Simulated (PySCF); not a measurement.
# MP2/STO-6G run of SnTe (SMILES [Sn][Te])

What is the vertical singlet–triplet gap of SnTe at MP2/STO-6G? 

The calculation is run with PySCF 2.14.0.

8 further runs of the same task are left out: 8 set aside as unsound or not needed.

## Step 1: The system as given

SnTe: 2 atoms, total charge 0, spin state singlet. As SMILES, `[Sn][Te]`. Geometry: relaxed at PBE0-D4/def2-TZVP.

Bond lengths: Sn1–Te2 2.518 Å.

## Step 2: The energy at MP2/STO-6G

File job.py:

```python
# SnTe
from pyscf import gto, mp

mol = gto.M(
    atom=[
    ('Sn', (0.000000, 0.000000, 0.009440)),
    ('Te', (-0.000000, -0.000000, 2.527330)),
],
    verbose=3,
    max_memory=1860,
    basis='sto-6g',
    charge=0,
)

myscf = mol.RHF()
myscf.conv_tol = 1e-10
myscf.kernel()
if not myscf.converged:
    myscf = myscf.newton().run(myscf.mo_coeff, myscf.mo_occ)

pt = mp.MP2(myscf, frozen=36).run()
etot = pt.e_tot
print('Final energy', etot)
```

On the command line:

```
$ OMP_NUM_THREADS=1 python job.py
```

The log of the run:

```text
converged SCF energy = -12575.0769634799
E(RMP2) = -12575.1349001604  E_corr = -0.0579366804227061
E(SCS-RMP2) = -12575.1352815539  E_corr = -0.0583180739212826
Final energy -12575.134900160361
```

Wall time 6.6 s (1 thread of Arm Neoverse V1, shared host); peak memory 0.13 GiB.

## Step 3: The triplet, same level

File input.py:

```python
from pyscf import gto, mp

mol = gto.M(
    atom='''
Sn   0.000000   0.000000   0.009440
Te   0.000000   0.000000   2.527330
''',
    spin=2,
    max_memory=1860,
    charge=0,
    basis='sto-6g',
    verbose=3,
)

myscf = mol.UHF()
myscf.conv_tol = 1e-10
myscf.kernel()
if not myscf.converged:
    myscf = myscf.newton().run(myscf.mo_coeff, myscf.mo_occ)

pt = mp.MP2(myscf, frozen=36).run()
e_final = pt.e_tot
print('E = %.10f Eh' % e_final)
```

On the command line:

```
$ OMP_NUM_THREADS=1 python input.py
```

The log of the run:

```text
WARN: HOMO -0.456092463663786 >= LUMO -0.671275357350822

SCF not converged.
SCF energy = -12575.0191170635 after 50 cycles  <S^2> = 2.1200192  2S+1 = 3.0789734
converged SCF energy = -12575.0343850982  <S^2> = 2.6742555  2S+1 = 3.4200909
E(UMP2) = -12575.0488578208  E_corr = -0.0144727225195238
E(SCS-UMP2) = -12575.0490655377  E_corr = -0.0146804394496949
E = -12575.0488578208 Eh
```

Wall time 7.5 s (1 thread of Arm Neoverse V1, shared host); peak memory 0.13 GiB.

## Step 4: Results

At MP2/STO-6G, 36 core orbitals frozen:

| quantity | value |
| --- | --- |
| singlet: total energy | -12575.13490 Eh |
| singlet: dipole moment (Hartree–Fock density) | 4.23 D |
| singlet: HOMO energy (Hartree–Fock orbitals) | -5.69 eV |
| singlet: LUMO energy (Hartree–Fock orbitals) | 3.64 eV |
| singlet: HOMO–LUMO gap (Hartree–Fock orbitals) | 9.33 eV |
| singlet: correlation energy (36 core orbitals frozen) | -57.9 mEh |
| triplet: total energy | -12575.04886 Eh |
| triplet: dipole moment (Hartree–Fock density) | 4.43 D |
| triplet: HOMO energy (Hartree–Fock orbitals) (highest over α and β) | -3.79 eV |
| triplet: LUMO energy (Hartree–Fock orbitals) (lowest over α and β) | 3.24 eV |
| triplet: correlation energy (36 core orbitals frozen) | -14.5 mEh |
| triplet: ⟨S²⟩ of the reference determinant | 2.674 |
| vertical energy of the triplet above the singlet | 2.341 eV |

What this shows: At this shape the triplet lies 2.34 eV (54 kcal/mol) above the singlet. In a minimal basis such a difference can be off by several eV, whatever the method. Relativity is left out (singlet) although the molecule holds a heavy atom. ⟨S²⟩ (triplet) is 2.67 where a pure triplet has 2.00: the reference is spin-contaminated. Relativity is left out (triplet) although the molecule holds a heavy atom.
